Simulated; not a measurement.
# KSn4O: a trial structure relaxed

Aim: relax a trial structure of KSn4O and see where it ends.

Computed with an electronic-structure code (DFT PBE, scalar-relativistic, plane waves, PAW, unless a step's input says otherwise).

1 further run of the same task is left out (it didn't finish).

**1. The system as given**

Symmetry: F-43m, No. 216, cubic system. Conventional cell: a = 8.405 Å, b = 8.405 Å, c = 8.405 Å, α = 90.00°, β = 90.00°, γ = 90.00°. Around K (site symmetry -43m) lie 12 Sn at 3.48 Å and 4 O at 3.64 Å. Sn (site symmetry 3m) is surrounded by 6 Sn at 2.96 to 2.98 Å and 3 K at 3.48 Å and 3 O at 3.49 Å. O (site symmetry -43m) has 12 Sn at 3.49 Å and 4 K at 3.64 Å as nearest neighbours.

As a file:

```
CELL_PARAMETERS angstrom
0.00000 4.20242 4.20242
4.20242 0.00000 4.20242
4.20242 4.20242 0.00000
ATOMIC_POSITIONS crystal
K 0.75000 0.75000 0.75000
Sn 0.37538 0.37538 0.87385
Sn 0.87385 0.37538 0.37538
Sn 0.37538 0.37538 0.37538
Sn 0.37538 0.87385 0.37538
O 0.00000 0.00000 0.00000
```

The cell is invented: species swapped into a database cell of CaBiAu4 (F-43m, No. 216), with K on the Ca sites, O on the Bi sites and Sn on the Au sites. Lengths come from tabulated atomic sizes and are only a guess.

**2. The guess as it stands, on a coarse mesh**

Input file input.yaml:

```yaml
crystal:
  lattice:
    - [0.0, 4.2024187, 4.2024187]
    - [4.2024187, 0.0, 4.2024187]
    - [4.2024187, 4.2024187, 0.0]
  atoms:
    - { symbol: K, position: [0.75, 0.75, 0.75] }
    - { symbol: Sn, position: [0.37538324, 0.37538324, 0.87385029] }
    - { symbol: Sn, position: [0.87385029, 0.37538324, 0.37538324] }
    - { symbol: Sn, position: [0.37538324, 0.37538324, 0.37538324] }
    - { symbol: Sn, position: [0.37538324, 0.87385029, 0.37538324] }
    - { symbol: O, position: [0.0, 0.0, 0.0] }
basis:
  ecutwfc: 420
kpoints:
  mp_grid: { grid: [4, 4, 4] }
hamiltonian:
  xc: pbe
scf:
  occupations: { method: gaussian, width: 0.1 }
  lower_state_search: "off"
output:
  forces: true
  stress: true
  eigenvalues: true
```

The run is started by

```
dft run input.yaml --threads 1 --pin off --max-ram 2560MiB --backend cpu --events-out ev --progress --plain --runs-dir out
```

The log of the run, cut to the lines that bear on the results:

```text
Warning: RAYON_NUM_THREADS=1 ignored (pool sized by the plan → 1); use --threads N
[...]
Pseudopotentials: kind: paw
Pseudopotential: K, paw, valence charge 9, recommended cutoff 420 eV (normal), K.paw
Pseudopotential: Sn, paw, valence charge 14, recommended cutoff 420 eV (normal), Sn.paw
Pseudopotential: O, paw, valence charge 6, recommended cutoff 420 eV (normal), O.paw
Functional definition: PBE
[...]
Crystal: 6 atoms, lattice volume = 148.432 Å³
Basis set: ecut = 420 eV, 2891 PW (Γ), exchange–correlation on 80×80×80 points (8 copies of the dense FFT grid, shifted against one another)
Bands: 43, of which v1, the nominal top of the filled ones, is band 36 counted from 1 (35 counted from 0)
Symmetry: 24 space group operations
Space group: F-43m (ITA 216), of the structure as read, at distance tolerance 5.3e-5 Å
k-points: 8 of 64 (time reversal used)
[...]
SCF iter   1: F=—  HF=-26197.925740 eV  |F-HF|=—  |Δ(HF+E_count)|=         —  Δρ=8.62e-3  dr2=1.76e-1  ethr=1.77e-3  ⟨swp⟩=8.0  Hψ=1455  notcnv=0  defer=2
[...]
SCF iter   6: F=-26197.913198 eV  HF=-26197.913198 eV  |F-HF|=3.87e-8  |Δ(HF+E_count)|=   2.49e-7  Δρ=6.39e-6  dr2=7.10e-8  ethr=1.41e-10  ⟨swp⟩=7.1  Hψ=1647  notcnv=0
[...]
SCF converged after 6 iterations
Free energy (F): -26197.913198 eV
[...]
E sigma→0 (E₀):  -26197.902347 eV
Entropy (-TS):   -0.021703 eV (-3.617 meV/atom)
Fermi energy:    8.680359 eV
[...]
--- Forces (eV/Å), atoms counted from 1 ---
  atom   1  K     -0.00000000     0.00000000     0.00000000
  atom   2  Sn     0.22299285     0.22299285    -0.22299285
  atom   3  Sn    -0.22299285     0.22299285     0.22299285
  atom   4  Sn    -0.22299285    -0.22299285    -0.22299285
  atom   5  Sn     0.22299285    -0.22299285     0.22299285
  atom   6  O     -0.00000000    -0.00000000     0.00000000
[...]
--- Stress (GPa, compression-positive) ---
        5.545228      -0.000000      -0.000000
        0.000000       5.545228       0.000000
       -0.000000       0.000000       5.545228
  P = ⅓ Tr σ = 5.5452 GPa (55.452 kbar)
--- Band table (eV; the first three rows and the last of 8) ---
[...]
```

It took 3.6 s on 1 thread of Arm Neoverse V2, shared host; peak memory 0.34 GiB.

The probe gives pressure 5.5 GPa, largest force 0.39 eV/Å, gap on this mesh none (metal). A guess like this is first relaxed loosely on the coarse mesh.

**3. A loose first relaxation**

input.yaml: that of step 2 with these lines changed.

```diff
@@ -25 +25,6 @@
   eigenvalues: true
+relax:
+  adjacent_minimum: "off"
+  f_tol: 0.04
+  max_steps: 70
+  cell: { stress_tol: 0.4 }
```

The run is started by

```
dft run input.yaml --threads 1 --pin off --max-ram 2560MiB --backend cpu --events-out ev --progress --plain --runs-dir out
```

The log of the run:

```text
Warning: RAYON_NUM_THREADS=1 ignored (pool sized by the plan → 1); use --threads N
Engine: dft, aarch64-unknown-linux-gnu
[... 5 set-up lines as earlier in the session ...]
  parameter kappa = 0.804
  parameter beta = 0.06672455060314922
  exchange = pbe_x(kappa = kappa, mu = beta*pi^2/3)
  correlation = pbe_c(beta = beta)
Crystal: 6 atoms, lattice volume = 148.432 Å³
Basis set: ecut = 420 eV, 2891 PW (Γ), exchange–correlation on 80×80×80 points (8 copies of the dense FFT grid, shifted against one another)
Bands: 43, of which v1, the nominal top of the filled ones, is band 36 counted from 1 (35 counted from 0)
[... 2 set-up lines as earlier in the session ...]
k-points: 8 of 64 (time reversal used)
Non-local potential: K, projectors of the file, l = 0: 3, l = 1: 2, l = 2: 2
Non-local potential: Sn, projectors of the file, l = 0: 2, l = 1: 2, l = 2: 2, l = 3: 2
Non-local potential: O, projectors of the file, l = 0: 2, l = 1: 2, l = 2: 1
PAW form: soft (Blöchl's): semilocal exchange-correlation on the pseudo side does not see the compensation charge
PAW one-centre angular grid: K, 110 points (default); XC on 64 Gauss nodes
PAW one-centre angular grid: Sn, 590 points (default); XC on 64 Gauss nodes
PAW one-centre angular grid: O, 110 points (default); XC on 64 Gauss nodes
Initial density: superposition of atomic densities (neutral atoms: chi_scale 0, normalization atom), corrected by the library's trained network
Initial wavefunctions: pseudopotential atomic-orbital guess
Functional: x = pbe(κ = 0.804, μ = 0.2195149727645171), c = pbe(β = 0.06672455060314922)
SCF iter   1: F=—  HF=-26197.925736 eV  |F-HF|=—  |Δ(HF+E_count)|=         —  Δρ=8.62e-3  dr2=1.76e-1  ethr=1.77e-3  ⟨swp⟩=7.9  Hψ=1450  notcnv=0  defer=2
preconditioner: auto → Resta (q_TF=auto, 2.413 Å⁻¹)  ε∞=2.9  [insulator: Δε(μ)=0.193 eV  Ē_g=18.173 eV  σ=0.100 eV  W_gap=0.61  n_scr=26 (ndim 8)  ℏωp=25.3 eV  f_vac=0.000  D(μ)=4.08/eV (n_scr^D=26)  ε∞_Penn≈2.9]
SCF iter   2: F=—  HF=-26197.915222 eV  |F-HF|=—  |Δ(HF+E_count)|=   1.05e-2  Δρ=3.61e-3  dr2=3.28e-2  ethr=2.47e-4  ⟨swp⟩=1.0  Hψ=408  notcnv=0  defer=2
SCF iter   3: F=—  HF=-26197.913112 eV  |F-HF|=—  |Δ(HF+E_count)|=   2.11e-3  Δρ=3.41e-4  dr2=1.44e-4  ethr=4.62e-5  ⟨swp⟩=1.8  Hψ=340  notcnv=0  defer=2
SCF iter   4: F=—  HF=-26197.913185 eV  |F-HF|=—  |Δ(HF+E_count)|=   7.32e-5  Δρ=1.05e-4  dr2=2.35e-5  ethr=2.03e-7  ⟨swp⟩=2.9  Hψ=661  notcnv=0  defer=2
SCF iter   5: F=—  HF=-26197.913198 eV  |F-HF|=—  |Δ(HF+E_count)|=   1.30e-5  Δρ=3.39e-5  dr2=1.68e-6  ethr=3.31e-8  ⟨swp⟩=2.0  Hψ=609  notcnv=0  defer=2
SCF iter   6: F=-26197.913198 eV  HF=-26197.913198 eV  |F-HF|=3.99e-8  |Δ(HF+E_count)|=   2.47e-7  Δρ=6.42e-6  dr2=7.18e-8  ethr=1.41e-10  ⟨swp⟩=9.5  Hψ=1823  notcnv=0
SCF 1 converged in 6 iterations: F = -26197.913198 eV  dr2 = 7.18e-8
relax step   1: F+E_penalty+E_count = -26197.91319833 eV  Δ(F+E_penalty+E_count) = +0.000e0 eV  max|allowed force component| = 2.230e-1 eV/Å  Δτ_max = 0.0000 Å  P = +5.545 GPa  Ω = 148.432 Å³  (6 SCF iters, dr2 threshold 1.00e-7 eV, accepted)
Crystal: 6 atoms, lattice volume = 171.215 Å³
Basis set: ecut = 420 eV, 3383 PW (Γ), exchange–correlation on 80×80×80 points (8 copies of the dense FFT grid, shifted against one another)
Initial density: handed on by an earlier stage of this run
Initial wavefunctions: those handed on with the density
iter 1 solved again at ethr=2.95e-3 eV; its pass at ethr=3.10e-3 eV (dr2=2.10e0 eV) is discarded
SCF iter   1: F=—  HF=-26198.305877 eV  |F-HF|=—  |Δ(HF+E_count)|=         —  Δρ=2.57e-2  dr2=2.07e0  ethr=2.95e-3  ⟨swp⟩=1.1  Hψ=2123  notcnv=0
preconditioner: auto → Resta (q_TF=auto, 2.356 Å⁻¹)  ε∞=2.8  [insulator: Δε(μ)=0.145 eV  Ē_g=17.774 eV  σ=0.100 eV  W_gap=0.69  n_scr=26 (ndim 8)  ℏωp=23.6 eV  f_vac=0.006  D(μ)=5.63/eV (n_scr^D=50)  ε∞_Penn≈2.8]
SCF iter   2: F=—  HF=-26198.161391 eV  |F-HF|=—  |Δ(HF+E_count)|=   1.44e-1  Δρ=7.74e-3  dr2=2.12e-1  ethr=2.91e-3  ⟨swp⟩=1.1  Hψ=345  notcnv=0
SCF iter   3: F=—  HF=-26198.147714 eV  |F-HF|=—  |Δ(HF+E_count)|=   1.37e-2  Δρ=2.12e-3  dr2=1.12e-2  ethr=2.98e-4  ⟨swp⟩=1.0  Hψ=408  notcnv=0
SCF iter   4: F=—  HF=-26198.148011 eV  |F-HF|=—  |Δ(HF+E_count)|=   2.96e-4  Δρ=8.40e-4  dr2=2.63e-3  ethr=1.57e-5  ⟨swp⟩=2.0  Hψ=358  notcnv=0
SCF iter   5: F=—  HF=-26198.147867 eV  |F-HF|=—  |Δ(HF+E_count)|=   1.44e-4  Δρ=4.16e-4  dr2=7.52e-4  ethr=3.70e-6  ⟨swp⟩=1.0  Hψ=331  notcnv=0
SCF iter   6: F=—  HF=-26198.147818 eV  |F-HF|=—  |Δ(HF+E_count)|=   4.94e-5  Δρ=6.16e-5  dr2=1.78e-5  ethr=1.06e-6  ⟨swp⟩=1.0  Hψ=331  notcnv=0
SCF iter   7: F=—  HF=-26198.147828 eV  |F-HF|=—  |Δ(HF+E_count)|=   1.07e-5  Δρ=6.65e-6  dr2=1.41e-7  ethr=8.45e-10  ⟨swp⟩=11.0  Hψ=1743  notcnv=0
SCF iter   8: F=-26198.147828 eV  HF=-26198.147828 eV  |F-HF|=2.03e-8  |Δ(HF+E_count)|=   2.64e-8  Δρ=3.03e-6  dr2=2.87e-8  ethr=1.99e-10  ⟨swp⟩=3.0  Hψ=1083  notcnv=0
SCF 2 converged in 8 iterations: F = -26198.147828 eV  dr2 = 2.87e-8
relax step   2: F+E_penalty+E_count = -26198.14782827 eV  Δ(F+E_penalty+E_count) = -2.346e-1 eV  max|allowed force component| = 2.334e-1 eV/Å  Δτ_max = 0.0392 Å  P = -0.989 GPa  Ω = 171.215 Å³  energy of the carried Pulay correction = -1.479e-2 eV  (8 SCF iters, dr2 threshold 6.00e-7 eV, accepted)
Crystal: 6 atoms, lattice volume = 167.473 Å³
Basis set: ecut = 420 eV, 3287 PW (Γ), exchange–correlation on 80×80×80 points (8 copies of the dense FFT grid, shifted against one another)
iter 1 solved again at ethr=8.49e-5 eV; its pass at ethr=3.10e-3 eV (dr2=6.03e-2 eV) is discarded
SCF iter   1: F=—  HF=-26198.190430 eV  |F-HF|=—  |Δ(HF+E_count)|=         —  Δρ=4.46e-3  dr2=6.05e-2  ethr=8.49e-5  ⟨swp⟩=1.2  Hψ=1946  notcnv=0
preconditioner: auto → Resta (q_TF=auto, 2.365 Å⁻¹)  ε∞=2.8  [insulator: Δε(μ)=0.182 eV  Ē_g=17.796 eV  σ=0.100 eV  W_gap=0.77  n_scr=26 (ndim 8)  ℏωp=23.8 eV  f_vac=0.000  D(μ)=6.11/eV (n_scr^D=58)  ε∞_Penn≈2.8]
SCF iter   2: F=—  HF=-26198.186910 eV  |F-HF|=—  |Δ(HF+E_count)|=   3.52e-3  Δρ=1.80e-3  dr2=9.47e-3  ethr=8.49e-5  ⟨swp⟩=1.0  Hψ=344  notcnv=0
SCF iter   3: F=—  HF=-26198.186360 eV  |F-HF|=—  |Δ(HF+E_count)|=   5.50e-4  Δρ=1.95e-4  dr2=5.14e-5  ethr=1.33e-5  ⟨swp⟩=1.0  Hψ=344  notcnv=0
SCF iter   4: F=—  HF=-26198.186401 eV  |F-HF|=—  |Δ(HF+E_count)|=   4.07e-5  Δρ=7.19e-5  dr2=9.95e-6  ethr=7.23e-8  ⟨swp⟩=2.9  Hψ=685  notcnv=0
iter 5 did not close the SCF: its close was put off for the readings that it lacked (scf_convergence_deferred on its scf_iter line)
SCF iter   5: F=-26198.186404 eV  HF=-26198.186404 eV  |F-HF|=1.63e-7  |Δ(HF+E_count)|=   2.71e-6  Δρ=1.25e-5  dr2=4.84e-7  ethr=1.40e-8  ⟨swp⟩=2.0  Hψ=623  notcnv=0
SCF iter   6: F=-26198.186404 eV  HF=-26198.186404 eV  |F-HF|=9.97e-9  |Δ(HF+E_count)|=   5.82e-8  Δρ=3.38e-6  dr2=2.88e-8  ethr=6.82e-10  ⟨swp⟩=5.1  Hψ=1613  notcnv=0
SCF 3 converged in 6 iterations: F = -26198.186404 eV  dr2 = 2.88e-8
relax step   3: F+E_penalty+E_count = -26198.18640379 eV  Δ(F+E_penalty+E_count) = -3.858e-2 eV  max|allowed force component| = 2.398e-2 eV/Å  Δτ_max = 0.0222 Å  P = -0.279 GPa  Ω = 167.473 Å³  energy of the carried Pulay correction = -1.251e-2 eV  (6 SCF iters, dr2 threshold 6.00e-7 eV, accepted)
Basis set: ecut = 420 eV, 3287 PW (Γ), exchange–correlation on 90×90×90 points (8 copies of the dense FFT grid, shifted against one another)
Initial wavefunctions: pseudopotential atomic-orbital guess (no wavefunctions were taken with the density)
iter 1 solved again at ethr=1.03e-6 eV; its pass at ethr=3.10e-3 eV (dr2=7.34e-4 eV) is discarded
SCF iter   1: F=—  HF=-26198.206115 eV  |F-HF|=—  |Δ(HF+E_count)|=         —  Δρ=5.91e-4  dr2=2.48e-4  ethr=1.03e-6  ⟨swp⟩=3.0  Hψ=2248  notcnv=0
preconditioner: auto → Resta (q_TF=auto, 2.365 Å⁻¹)  ε∞=2.8  [insulator: Δε(μ)=0.190 eV  Ē_g=17.798 eV  σ=0.100 eV  W_gap=0.79  n_scr=26 (ndim 8)  ℏωp=23.8 eV  f_vac=0.000  D(μ)=6.06/eV (n_scr^D=58)  ε∞_Penn≈2.8]
SCF iter   2: F=—  HF=-26198.206273 eV  |F-HF|=—  |Δ(HF+E_count)|=   1.58e-4  Δρ=2.67e-4  dr2=4.14e-5  ethr=3.50e-7  ⟨swp⟩=2.0  Hψ=462  notcnv=0
SCF iter   3: F=—  HF=-26198.206338 eV  |F-HF|=—  |Δ(HF+E_count)|=   6.57e-5  Δρ=2.65e-5  dr2=3.32e-7  ethr=5.83e-8  ⟨swp⟩=2.0  Hψ=462  notcnv=0
SCF iter   4: F=—  HF=-26198.206396 eV  |F-HF|=—  |Δ(HF+E_count)|=   5.72e-5  Δρ=5.49e-6  dr2=3.28e-8  ethr=4.67e-10  ⟨swp⟩=2.0  Hψ=623  notcnv=0
iter 5 did not close the SCF: its close was put off for the readings that it lacked (scf_convergence_deferred on its scf_iter line)
SCF iter   5: F=-26198.206396 eV  HF=-26198.206396 eV  |F-HF|=8.73e-11  |Δ(HF+E_count)|=   3.31e-9  Δρ=8.07e-7  dr2=1.09e-9  ethr=4.63e-11  ⟨swp⟩=2.0  Hψ=622  notcnv=0
SCF iter   6: F=-26198.206396 eV  HF=-26198.206396 eV  |F-HF|=3.64e-12  |Δ(HF+E_count)|=  1.60e-10  Δρ=1.76e-7  dr2=5.87e-11  ethr=1.54e-12  ⟨swp⟩=3.2  Hψ=1145  notcnv=0
SCF 4 converged in 6 iterations: F = -26198.206396 eV  dr2 = 5.87e-11
relax step   4: F+E_penalty+E_count = -26198.20639558 eV  Δ(F+E_penalty+E_count) = -1.999e-2 eV  max|allowed force component| = 2.362e-2 eV/Å  Δτ_max = 0.0000 Å  P = -0.142 GPa  Ω = 167.473 Å³  stress off target by 1.42e-1 GPa  SCF on the basis re-selected at this cell (its energy is not comparable with the rows above)  (6 SCF iters)
basis re-selected at this cell: Δ(F+E_penalty+E_count) = -1.999e-2 eV, ΔP = +0.137 GPa vs the last step (what re-selecting the basis moved, of the pressure what is left beyond the Pulay correction that the steps carried, after the strain that the cell walked since its last selection, with what the two solves' SCF thresholds leave and, on support functions, any second-order correction that the steps lacked; it is no measure of the basis error at this ecutwfc). The dense FFT grid was sized anew with the basis: this SCF ran on 45×45×45 points, the steps before it on 40×40×40, so part of this shift can come from that change (see relax.cell in the input reference). This SCF's stress stands 1.42e-1 GPa from its target on what of the cell is left free (relax.cell.stress_tol is 4.00e-1 GPa) and its largest allowed force component is 2.36e-2 eV/Å (relax.f_tol is 4.00e-2 eV/Å): within both
SCF converged after 6 iterations
Free energy (F): -26198.206396 eV
Harris-Foulkes:  -26198.206396 eV  (|F-HF|=3.64e-12)
Internal energy: -26198.176085 eV  (E = F + TS)
E sigma→0 (E₀):  -26198.191240 eV
Entropy (-TS):   -0.030311 eV (-5.052 meV/atom)
Fermi energy:    7.246366 eV
--- Per-component energies (eV) ---
  E_band       = -578.938702
  E_kinetic    = 1166.573407
  E_local      = -5097.909252  (includes V_loc(G=0)·N_el)
  E_nonlocal   = -68.734394
  E_hartree    = 2769.719700
  E_xc         = -1736.688960
  E_vxc        = -639.365689  (∫ρ·V_xc dr)
  E_paw        = -17480.538282  (= ΣΔE_a)
  E_vpaw       = -1478.944836  (= ΣTr[D̂ρ^β])
  E_aug_tail   = 0.002261  (compensation charges beyond the density's cutoff)
  E_ewald      = -5750.600565
  E_smearing   = -0.030311  (= −TS)
  E_closure    = -0.000000  (closes the sum)
  Σ components = -26198.206396   (vs F -26198.206396, Δ=0.00e0)
--- Forces (eV/Å), atoms counted from 1 ---
  atom   1  K     -0.00000000     0.00000000    -0.00000000
  atom   2  Sn    -0.02361704    -0.02361704     0.02361704
  atom   3  Sn     0.02361704    -0.02361704    -0.02361704
  atom   4  Sn     0.02361704     0.02361704     0.02361704
  atom   5  Sn    -0.02361704     0.02361704    -0.02361704
  atom   6  O     -0.00000000    -0.00000000     0.00000000
  max |Σ_I F_I| component: 4.63e-17 eV/Å
--- Stress (GPa, compression-positive) ---
       -0.142035      -0.000000      -0.000000
       -0.000000      -0.142035       0.000000
       -0.000000       0.000000      -0.142035
  P = ⅓ Tr σ = -0.1420 GPa (-1.420 kbar)
--- Band table (eV; the first three rows and the last of 8) ---
  k-point 0: bands = ["-22.9356", "-14.2549", "-14.1645", "-14.1645", "-14.1611", "-14.1611", "-14.1611", "-14.0288", "-14.0288", "-14.0288", "-13.9433", "-13.9433", "-13.9433", "-13.9305", "-13.9305", "-13.8849", "-13.8849", "-13.8849", "-13.7960", "-13.7960", "-13.7960", "-7.8539", "-6.4756", "-6.4756", "-6.4756", "-2.6913", "2.3935", "2.3935", "2.3935", "2.5463", "4.9117", "4.9117", "4.9117", "6.6242", "6.6242", "6.8912", "6.8912", "6.8912", "10.6174", "13.0008", "13.0008", "13.0008", "13.4459"]
  k-point 1: bands = ["-22.9355", "-14.2250", "-14.1594", "-14.1594", "-14.1456", "-14.1148", "-14.1148", "-14.0281", "-14.0178", "-14.0178", "-13.9545", "-13.9545", "-13.9435", "-13.9350", "-13.9350", "-13.9301", "-13.8920", "-13.8920", "-13.8386", "-13.8386", "-13.7960", "-7.8515", "-6.4874", "-6.4769", "-6.4769", "-2.4296", "0.5480", "2.1782", "2.1782", "3.7832", "5.2478", "5.2478", "6.1087", "6.5625", "6.5625", "6.7507", "7.5305", "7.5305", "11.3570", "11.3570", "11.4955", "11.9271", "12.6973"]
  k-point 2: bands = ["-22.9355", "-14.2020", "-14.1558", "-14.1558", "-14.0920", "-14.0264", "-14.0204", "-14.0204", "-14.0076", "-14.0045", "-14.0045", "-13.9795", "-13.9795", "-13.9560", "-13.9560", "-13.9436", "-13.9297", "-13.9297", "-13.8691", "-13.8691", "-13.7960", "-7.8491", "-6.4991", "-6.4781", "-6.4781", "-2.0067", "-0.4664", "2.0075", "2.0075", "3.9166", "5.3641", "5.3641", "6.6954", "6.9677", "6.9677", "8.7350", "8.7350", "8.9740", "9.0527", "9.1203", "9.1203", "11.5503", "13.3512"]
  k-point 7: bands = ["-22.9354", "-14.1303", "-14.1294", "-14.1243", "-14.1149", "-14.0385", "-14.0266", "-14.0245", "-14.0223", "-13.9924", "-13.9901", "-13.9832", "-13.9774", "-13.9664", "-13.9599", "-13.9401", "-13.9401", "-13.8954", "-13.8937", "-13.8765", "-13.8749", "-7.8477", "-6.4968", "-6.4845", "-6.4803", "-1.3423", "-1.2551", "1.4816", "1.6625", "5.3489", "5.5953", "6.1514", "6.8328", "6.8600", "6.9062", "7.1541", "8.7239", "8.7651", "9.0749", "9.3055", "11.2931", "11.8320", "12.0846"]
--- Relaxed structure (3 steps of the walk, 3 accepted, 1 SCFs on fresh bases) ---
  F+E_penalty+E_count = -26198.20639558 eV   max|allowed force component| = 2.362e-2 eV/Å   (the final SCF, on the basis selected at the relaxed cell)
  cell:  # Å, volume = 167.4728 Å³
    - [-8.56022501526459e-33, 4.374932964931172, 4.374932964931172]
    - [4.374932964931172, -1.1719355675659853e-33, 4.374932964931172]
    - [4.374932964931172, 4.374932964931172, 2.5476860164477963e-34]
  atoms:
    - { symbol: K, position: [0.75, 0.75, 0.75] }
    - { symbol: Sn, position: [0.3742175671629268, 0.3742175671629268, 0.8773472985112192] }
    - { symbol: Sn, position: [0.8773472985112192, 0.3742175671629268, 0.37421756716292676] }
    - { symbol: Sn, position: [0.3742175671629268, 0.3742175671629268, 0.3742175671629268] }
    - { symbol: Sn, position: [0.3742175671629268, 0.8773472985112192, 0.37421756716292676] }
    - { symbol: O, position: [-3.439909988619379e-20, 1.0319812683919671e-19, -1.7199632661159088e-19] }
```

It took 19 s on 1 thread of Arm Neoverse V2, shared host; peak memory 0.4 GiB.

Step by step:

```
step  E - E(step 1) (eV/cell)  largest force component (eV/Å)  pressure (GPa)  volume (Å³)
   1                   0.0000                          0.2230            5.55       148.43
   2                  -0.2346                          0.2334           -0.99       171.22
   3                  -0.2732                          0.0240           -0.28       167.47
   4                  -0.2932                          0.0236           -0.14       167.47
```

Step 1 is the start. Step 4 repeats the geometry before it on a plane-wave basis chosen anew for that cell, so its energy need not be comparable with the rows above.

Lengths and angles in the start's conventional setting:

|  | before | after | change |
| --- | --- | --- | --- |
| a (Å) | 8.405 | 8.750 | +4.1 % |
| b (Å) | 8.405 | 8.750 | +4.1 % |
| c (Å) | 8.405 | 8.750 | +4.1 % |
| volume (Å³/atom) | 24.74 | 27.91 | +12.8 % |
| shortest distance (Å) | 2.962 | 3.074 | +3.8 % |
| space group (0.01 Å) | F-43m | F-43m | same |

The run keeps the 24 symmetry operations of the start, so it could not have lowered the symmetry.

(Continued in part 2 of 2.)
